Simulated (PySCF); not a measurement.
# GeN: changing the method, part 2 of 2

PySCF 2.14.0; each run moves one setting of the base script, with the edits that it forces. Earlier steps stand in the parts before.

## 4. Wb97x

Run 2 changes functional: revpbe → wb97x.

File input.py:

```python
from pyscf import gto, dft

mol = gto.M(
    atom='Ge 0 0 0; N 0 0 1.633',
    basis='crenbl',
    ecp={'Ge': 'crenbl', 'N': 'crenbl'},
    charge=0,
    spin=1,
    verbose=4,
)
mf = dft.UKS(mol, xc='wb97x')
mf.kernel()
mf.mulliken_pop()
mf.dip_moment()
print('orbital energies (hartree):', [e[max(0, n-3):n+3].round(4) for e, n in zip(mf.mo_energy, mol.nelec)])
```

Started as:

```bash
$ OMP_NUM_THREADS=1 python input.py
```

Standard output:

```text
[... 37 set-up lines left out, the same as in an earlier log ...]
XC functionals = wb97x
    J.-D. Chai and M. Head-Gordon.,  J. Chem. Phys. 128, 084106 (2008)
[... 11 set-up lines left out, the same as in an earlier log ...]
init E= -100.553316605445
[... the frontier-level lines of each cycle are left out ...]

cycle= 1 E= -105.813992674216  delta_E= -5.26  |g|= 0.555  |ddm|= 1.74
cycle= 2 E= -105.230414331728  delta_E= 0.584  |g|= 1.14  |ddm|= 1.32
cycle= 3 E= -105.981537385788  delta_E= -0.751  |g|= 0.0942  |ddm|= 1.02
cycle= 4 E= -105.984347879005  delta_E= -0.00281  |g|= 0.049  |ddm|= 0.0811
cycle= 5 E= -105.986157715597  delta_E= -0.00181  |g|= 0.0164  |ddm|= 0.065
cycle= 6 E= -105.987072726998  delta_E= -0.000915  |g|= 0.00781  |ddm|= 0.0612
cycle= 7 E= -105.987448403386  delta_E= -0.000376  |g|= 0.00455  |ddm|= 0.042
cycle= 8 E= -105.987573630327  delta_E= -0.000125  |g|= 0.00265  |ddm|= 0.0227
cycle= 9 E= -105.987623207714  delta_E= -4.96e-05  |g|= 0.0016  |ddm|= 0.0118
cycle= 10 E= -105.987644399287  delta_E= -2.12e-05  |g|= 0.000314  |ddm|= 0.0121
cycle= 11 E= -105.987644832237  delta_E= -4.33e-07  |g|= 3.2e-05  |ddm|= 0.00218
cycle= 12 E= -105.987644833559  delta_E= -1.32e-09  |g|= 8.33e-06  |ddm|= 0.00013
cycle= 13 E= -105.98764483368  delta_E= -1.22e-10  |g|= 2.57e-06  |ddm|= 3.08e-05
Extra cycle  E= -105.987644833683  delta_E= -2.61e-12  |g|= 3.28e-06  |ddm|= 6.96e-06
converged SCF energy = -105.987644833683  <S^2> = 0.79313651  2S+1 = 2.0426811
 ** Mulliken pop       alpha | beta **
pop of  0 Ge 4s       -0.14587 | -0.15408
pop of  0 Ge 5s        0.52756 | 0.55515
pop of  0 Ge 6s        0.55795 | 0.53956
pop of  0 Ge 4px      -0.00231 | -0.00361
pop of  0 Ge 4py      -0.00231 | -0.00361
pop of  0 Ge 4pz      -0.00621 | -0.00163
pop of  0 Ge 5px       0.12491 | 0.19064
pop of  0 Ge 5py       0.12491 | 0.19064
pop of  0 Ge 5pz       0.29544 | 0.09345
pop of  0 Ge 6px       0.08765 | 0.14636
pop of  0 Ge 6py       0.08765 | 0.14636
pop of  0 Ge 6pz       0.06834 | 0.03073
pop of  0 Ge 3dxy      0.01751 | 0.01750
pop of  0 Ge 3dyz      0.01751 | 0.01751
pop of  0 Ge 3dz^2     0.01745 | 0.01740
pop of  0 Ge 3dxz      0.01751 | 0.01751
pop of  0 Ge 3dx2-y2    0.01751 | 0.01750
pop of  0 Ge 4dxy      0.19742 | 0.19728
pop of  0 Ge 4dyz      0.19732 | 0.19732
pop of  0 Ge 4dz^2     0.19652 | 0.19595
pop of  0 Ge 4dxz      0.19732 | 0.19732
pop of  0 Ge 4dx2-y2    0.19741 | 0.19728
pop of  0 Ge 5dxy      0.48585 | 0.48551
pop of  0 Ge 5dyz      0.48556 | 0.48570
pop of  0 Ge 5dz^2     0.48392 | 0.48300
pop of  0 Ge 5dxz      0.48556 | 0.48570
pop of  0 Ge 5dx2-y2    0.48585 | 0.48551
pop of  0 Ge 6dxy      0.29922 | 0.29970
pop of  0 Ge 6dyz      0.29966 | 0.29928
pop of  0 Ge 6dz^2     0.29885 | 0.29822
pop of  0 Ge 6dxz      0.29966 | 0.29928
pop of  0 Ge 6dx2-y2    0.29922 | 0.29970
pop of  1 N 2s       -0.03008 | -0.02744
pop of  1 N 3s        0.48209 | 0.42760
pop of  1 N 4s        0.22280 | 0.21130
pop of  1 N 5s        0.25532 | 0.25527
pop of  1 N 2px       0.01193 | 0.00917
pop of  1 N 2py       0.01193 | 0.00917
pop of  1 N 2pz       0.01398 | 0.00109
pop of  1 N 3px       0.13277 | 0.10274
pop of  1 N 3py       0.13277 | 0.10274
pop of  1 N 3pz       0.15222 | 0.01273
pop of  1 N 4px       0.34097 | 0.26850
pop of  1 N 4py       0.34097 | 0.26850
pop of  1 N 4pz       0.42259 | 0.05092
pop of  1 N 5px       0.30402 | 0.28639
pop of  1 N 5py       0.30402 | 0.28639
pop of  1 N 5pz       0.18712 | 0.01080
In total            10.00000 | 9.00000
 ** Mulliken atomic charges   ( Nelec_alpha | Nelec_beta ) **
charge of  0Ge =      0.56132  (     6.71456      6.72413 )
charge of  1N =     -0.56132  (     3.28544      2.27587 )
Dipole moment(X, Y, Z, Debye): -0.00000,  0.00000, -3.07571
orbital energies (hartree): [array([-0.4033, -0.3933, -0.3933,  0.0184,  0.0184,  0.1283]), array([-0.4895, -0.3583, -0.3583, -0.0676,  0.0322,  0.0322])]
```

Run time: 2.8 s. Hardware: 1 thread of Arm Neoverse V1, shared host.

Result: E(SCF) = -105.987645 Eh, 13 cycles, ⟨S²⟩ = 0.793, μ = 3.08 D.

## 5. M06l

Run 3 changes functional: revpbe → m06l.

File input.py:

```python
from pyscf import gto, dft

mol = gto.M(
    atom='Ge 0 0 0; N 0 0 1.633',
    basis='crenbl',
    ecp={'Ge': 'crenbl', 'N': 'crenbl'},
    charge=0,
    spin=1,
    verbose=4,
)
mf = dft.UKS(mol, xc='m06l')
mf.kernel()
mf.mulliken_pop()
mf.dip_moment()
print('orbital energies (hartree):', [e[max(0, n-3):n+3].round(4) for e, n in zip(mf.mo_energy, mol.nelec)])
```

Started as:

```bash
$ OMP_NUM_THREADS=1 python input.py
```

Standard output:

```text
[... 37 set-up lines left out, the same as in an earlier log ...]
XC functionals = m06l
    Y. Zhao and D. G. Truhlar.,  J. Chem. Phys. 125, 194101 (2006)
    Y. Zhao and D. G. Truhlar.,  J. Chem. Phys. 125, 194101 (2006)
    Y. Zhao and D. G. Truhlar.,  Theor. Chem. Acc. 120, 215 (2008)
[... 11 set-up lines left out, the same as in an earlier log ...]
init E= -100.122357029755
[... the frontier-level lines of each cycle are left out ...]

cycle= 1 E= -105.138543840818  delta_E= -5.02  |g|= 0.629  |ddm|= 1.77
cycle= 2 E= -102.265146072123  delta_E= 2.87  |g|=  1.7  |ddm|=  4.8
cycle= 3 E= -105.317427813164  delta_E= -3.05  |g|= 0.321  |ddm|= 4.74
cycle= 4 E= -105.367739951148  delta_E= -0.0503  |g|= 0.108  |ddm|= 0.19
cycle= 5 E= -105.370550031247  delta_E= -0.00281  |g|= 0.0542  |ddm|= 0.0769
cycle= 6 E= -105.372083033104  delta_E= -0.00153  |g|= 0.0214  |ddm|= 0.0339
cycle= 7 E= -105.372363251257  delta_E= -0.00028  |g|= 0.0106  |ddm|= 0.0218
cycle= 8 E= -105.372445352621  delta_E= -8.21e-05  |g|= 0.000704  |ddm|= 0.013
cycle= 9 E= -105.372447037259  delta_E= -1.68e-06  |g|= 0.00069  |ddm|= 0.00259
cycle= 10 E= -105.372447594821  delta_E= -5.58e-07  |g|= 0.000296  |ddm|= 0.00121
cycle= 11 E= -105.372447715448  delta_E= -1.21e-07  |g|= 0.000108  |ddm|= 0.000823
cycle= 12 E= -105.372447720216  delta_E= -4.77e-09  |g|= 7.82e-05  |ddm|= 0.000227
cycle= 13 E= -105.372447724009  delta_E= -3.79e-09  |g|= 4.74e-06  |ddm|= 6.65e-05
cycle= 14 E= -105.37244772403  delta_E= -2.14e-11  |g|= 4.11e-07  |ddm|= 1.56e-05
Extra cycle  E= -105.372447724029  delta_E= 1.34e-12  |g|= 1.59e-06  |ddm|= 1.35e-06
converged SCF energy = -105.372447724029  <S^2> = 0.78729424  2S+1 = 2.0369529
 ** Mulliken pop       alpha | beta **
pop of  0 Ge 4s       -0.14596 | -0.14942
pop of  0 Ge 5s        0.52733 | 0.53883
pop of  0 Ge 6s        0.56973 | 0.52355
pop of  0 Ge 4px      -0.00249 | -0.00366
pop of  0 Ge 4py      -0.00249 | -0.00366
pop of  0 Ge 4pz      -0.00594 | -0.00149
pop of  0 Ge 5px       0.13580 | 0.19503
pop of  0 Ge 5py       0.13580 | 0.19503
pop of  0 Ge 5pz       0.28191 | 0.08543
pop of  0 Ge 6px       0.09663 | 0.15563
pop of  0 Ge 6py       0.09663 | 0.15563
pop of  0 Ge 6pz       0.06521 | 0.02720
pop of  0 Ge 3dxy      0.01707 | 0.01706
pop of  0 Ge 3dyz      0.01706 | 0.01708
pop of  0 Ge 3dz^2     0.01700 | 0.01694
pop of  0 Ge 3dxz      0.01706 | 0.01708
pop of  0 Ge 3dx2-y2    0.01707 | 0.01706
pop of  0 Ge 4dxy      0.19407 | 0.19392
pop of  0 Ge 4dyz      0.19390 | 0.19404
pop of  0 Ge 4dz^2     0.19305 | 0.19241
pop of  0 Ge 4dxz      0.19390 | 0.19404
pop of  0 Ge 4dx2-y2    0.19407 | 0.19392
pop of  0 Ge 5dxy      0.48911 | 0.48873
pop of  0 Ge 5dyz      0.48859 | 0.48906
pop of  0 Ge 5dz^2     0.48707 | 0.48619
pop of  0 Ge 5dxz      0.48859 | 0.48906
pop of  0 Ge 5dx2-y2    0.48911 | 0.48873
pop of  0 Ge 6dxy      0.29975 | 0.30029
pop of  0 Ge 6dyz      0.30021 | 0.29938
pop of  0 Ge 6dz^2     0.29872 | 0.29787
pop of  0 Ge 6dxz      0.30021 | 0.29938
pop of  0 Ge 6dx2-y2    0.29975 | 0.30029
pop of  1 N 2s       -0.03109 | -0.02763
pop of  1 N 3s        0.49569 | 0.42314
pop of  1 N 4s        0.24584 | 0.23682
pop of  1 N 5s        0.23413 | 0.24252
pop of  1 N 2px       0.01143 | 0.00913
pop of  1 N 2py       0.01143 | 0.00913
pop of  1 N 2pz       0.01414 | 0.00171
pop of  1 N 3px       0.12564 | 0.10009
pop of  1 N 3py       0.12564 | 0.10009
pop of  1 N 3pz       0.14982 | 0.01764
pop of  1 N 4px       0.34356 | 0.26818
pop of  1 N 4py       0.34356 | 0.26818
pop of  1 N 4pz       0.42205 | 0.06831
pop of  1 N 5px       0.28968 | 0.27604
pop of  1 N 5py       0.28968 | 0.27604
pop of  1 N 5pz       0.18130 | 0.01997
In total            10.00000 | 9.00000
 ** Mulliken atomic charges   ( Nelec_alpha | Nelec_beta ) **
charge of  0Ge =      0.54186  (     6.74750      6.71064 )
charge of  1N =     -0.54186  (     3.25250      2.28936 )
Dipole moment(X, Y, Z, Debye):  0.00000, -0.00000, -3.04125
orbital energies (hartree): [array([-0.2734, -0.2636, -0.2636, -0.0747, -0.0747,  0.0496]), array([-0.3741, -0.2346, -0.2346, -0.1843, -0.0614, -0.0614])]
```

Wall time 4.9 s (1 thread of Arm Neoverse V1, shared host).

Outcome: E(SCF) = -105.372448 Eh, 14 cycles, ⟨S²⟩ = 0.787, μ = 3.04 D.

## 6. Gradient

Run 4 changes step after the SCF: analyze → gradient.

File input.py:

```python
from pyscf import gto, dft

mol = gto.M(
    atom='Ge 0 0 0; N 0 0 1.633',
    basis='crenbl',
    ecp={'Ge': 'crenbl', 'N': 'crenbl'},
    charge=0,
    spin=1,
    verbose=4,
)
mf = dft.UKS(mol, xc='revpbe')
mf.kernel()
g = mf.nuc_grad_method()
g.grid_response = True
g.kernel()
mf.dip_moment()
print('orbital energies (hartree):', [e[max(0, n-3):n+3].round(4) for e, n in zip(mf.mo_energy, mol.nelec)])
```

Started as:

```bash
$ OMP_NUM_THREADS=1 python input.py
```

Standard output:

```text
[... 52 set-up lines left out, the same as in an earlier log ...]
init E= -101.180805727516
[... the frontier-level lines of each cycle are left out ...]

cycle= 1 E= -106.134277242997  delta_E= -4.95  |g|= 0.711  |ddm|= 1.73
cycle= 2 E= -102.849039273714  delta_E= 3.29  |g|= 1.78  |ddm|= 6.86
cycle= 3 E= -106.203668721628  delta_E= -3.35  |g|= 0.58  |ddm|= 6.88
cycle= 4 E= -106.371385251647  delta_E= -0.168  |g|= 0.177  |ddm|= 0.299
cycle= 5 E= -106.388890068322  delta_E= -0.0175  |g|= 0.077  |ddm|= 0.14
cycle= 6 E= -106.390853248614  delta_E= -0.00196  |g|= 0.0427  |ddm|= 0.0421
cycle= 7 E= -106.391436314817  delta_E= -0.000583  |g|= 0.0287  |ddm|= 0.0175
cycle= 8 E= -106.391895809225  delta_E= -0.000459  |g|= 0.00369  |ddm|= 0.0194
cycle= 9 E= -106.391904191787  delta_E= -8.38e-06  |g|= 0.000533  |ddm|= 0.00522
cycle= 10 E= -106.391904873536  delta_E= -6.82e-07  |g|= 0.000517  |ddm|= 0.00155
cycle= 11 E= -106.391905398281  delta_E= -5.25e-07  |g|= 0.000111  |ddm|= 0.00149
cycle= 12 E= -106.391905466507  delta_E= -6.82e-08  |g|= 3.53e-05  |ddm|= 0.000822
cycle= 13 E= -106.391905467417  delta_E= -9.1e-10  |g|= 6.14e-06  |ddm|= 6.96e-05
Extra cycle  E= -106.391905467371  delta_E= 4.62e-11  |g|= 1.08e-05  |ddm|= 1.15e-05
converged SCF energy = -106.391905467371  <S^2> = 0.76241126  2S+1 = 2.012373

******** <class 'pyscf.grad.uks.Gradients'> for <class 'pyscf.dft.uks.UKS'> ********
unit = Eh/Bohr
grid_response = True
--------------- UKS gradients ---------------
         x                y                z
0 Ge     0.0000000000    -0.0000000000     0.0577899264
1 N    -0.0000000000     0.0000000000    -0.0577899264
----------------------------------------------
Dipole moment(X, Y, Z, Debye): -0.00000,  0.00000, -2.88301
orbital energies (hartree): [array([-0.2693, -0.2501, -0.2501, -0.08  , -0.08  ,  0.0297]), array([-0.3685, -0.235 , -0.235 , -0.1902, -0.0707, -0.0707])]
```

It took 3.2 s on 1 thread of Arm Neoverse V1, shared host.

This run: E(SCF) = -106.391905 Eh (no change), 13 cycles, ⟨S²⟩ = 0.762, μ = 2.88 D, gradient on the second atom -0.0578 Eh/bohr.

## 7. Comparison

The summary covers parts 1 to 2.

```
     run  E(SCF) (hartree)  from base (eV)  cycles  gap, α spin (eV)  SCF dipole (D)
    base       -106.391905               0      13              4.63            2.88
     RKS       -106.390670         +0.0336      17               n/a            2.91
   wb97x       -105.987645  not comparable      13             11.20            3.08
    m06l       -105.372448  not comparable      14              5.14            3.04
gradient       -106.391905          0.0000      13              4.63            2.88
```

Wall time on 1 thread of Arm Neoverse V1, shared host, start-up included: base 2.5 s; RKS 3 s; wb97x 2.8 s; m06l 4.9 s; gradient 3.2 s.

**Reading.** Total energies of different functionals can't be compared with each other; differences within one functional can.
